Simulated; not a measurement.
**ClGe: atomisation energy from a Python script**

A script is to give an atomisation energy; the system is ClGe.

Computed with an electronic-structure code, driven from Python. Level of theory: PBE/def2-SVP.

## Step 1: The system

Bond lengths: Ge1–Cl2 2.130 Å.

No structure file is read: the coordinates are typed or built in the script.

## Step 2: The script

run_tae.py

```python
"""Energy to split ClGe into its atoms."""

from collections import Counter

import dft as az


def single_point(molecule, charge=0, unpaired=0):
    calc = molecule.calculation().basis(gaussian="def2-SVP").functional("PBE")
    if charge:
        calc = calc.charge(charge)
    if unpaired:
        calc = calc.spin("collinear", total=unpaired)
    report = calc.run().report
    if report["published_state_doubts"]:
        print("  doubts:", report["published_state_doubts"])
    return report["free_energy_ev"]

GEOMETRY = """
Ge    0.00000    0.00000    0.00000
Cl    0.00000    0.00000    2.13000
"""

system = az.Crystal.molecule()
for line in GEOMETRY.strip().splitlines():
    symbol, *xyz = line.split()
    system = system.atom(symbol, [float(v) for v in xyz])

# Hund ground states
unpaired = {"Ge": 2, "Cl": 1}
counts = Counter(site.symbol for site in system.cartesian_sites)
atom_energy = {s: single_point(az.Crystal.molecule().atom(s, (0, 0, 0)), 0, unpaired[s]) for s in counts}
whole = single_point(system, 0, 1)
for s, e in atom_energy.items():
    print(f"{s:2s} x{counts[s]}  {e:14.5f} eV")
print(f"ClGe: {whole:.5f} eV")
split = sum(counts[s] * e for s, e in atom_energy.items()) - whole
print(f"atomisation energy (no zero-point term): {23.060548 * split:.1f} kcal/mol, {split / sum(counts.values()):.3f} eV an atom")
```

## Step 3: The input behind the calls

The engine receives this input (first run):

```yaml
crystal:
  periodic: [false, false, false]
  atoms:
    - { symbol: Ge, position_ang: [0.0, 0.0, 0.0] }
basis:
  gaussian:
    orbitals: def2-SVP
hamiltonian:
  xc: pbe
magnetization:
  spin_polarized: true
  initial_magnetization: 2.0
```

## Step 4: Launch

Launch:

```console
$ python run_tae.py
```

The program printed:

```text
Ge x1    -56500.11843 eV
Cl x1    -12511.71430 eV
ClGe: -69016.07550 eV
atomisation energy (no zero-point term): 97.8 kcal/mol, 2.121 eV an atom
```

Run time: 1.5 s. Hardware: 1 thread of Intel Xeon 6975P-C (Granite Rapids), shared host; peak memory 0.17 GiB.

## Step 5: What changed from run to run

The engine's inputs for the other runs:

Run 2, against run 1:

```diff
@@ -4 +4 @@
-    - { symbol: Ge, position_ang: [0.0, 0.0, 0.0] }
+    - { symbol: Cl, position_ang: [0.0, 0.0, 0.0] }
@@ -12 +12 @@
-  initial_magnetization: 2.0
+  initial_magnetization: 1.0
```

Run 3, against run 1:

```diff
@@ -4,0 +5 @@
+    - { symbol: Cl, position_ang: [0.0, 0.0, 2.13] }
@@ -12 +13 @@
-  initial_magnetization: 2.0
+  initial_magnetization: 1.0
```

## Step 6: The runs side by side

The 3 runs, in the order started:

| run | system | unpaired or total moment | energy (eV) | <S²> | SCF cycles | CPU time (s) |
| --- | --- | --- | --- | --- | --- | --- |
| 1 | Ge | 2 | -56500.1184 | 2.00 | 29 | 0.32 |
| 2 | Cl | 1 | -12511.7143 | 0.75 | 27 | 0.14 |
| 3 | ClGe | 1 | -69016.0755 | 0.75 | 23 | 0.68 |

Totals carry meaning only in balanced differences at one level of theory.

## Step 7: Results

| quantity | value |
| --- | --- |
| atomisation energy, no zero point | 97.8 kcal/mol |
| runs compared | 3 |

What this shows: Zero-point motion and spin-orbit terms of the atoms are left out, and both would lower it. 97.8 kcal/mol from the electronic energies, without the zero-point term. The geometry is a force-field or estimated start, not a minimum of this method, and the basis set is short of its limit. All parts are taken at fixed geometry, without zero-point energy. The species is open-shell (spin multiplicity 2). The spin state was assumed, and another may lie lower.
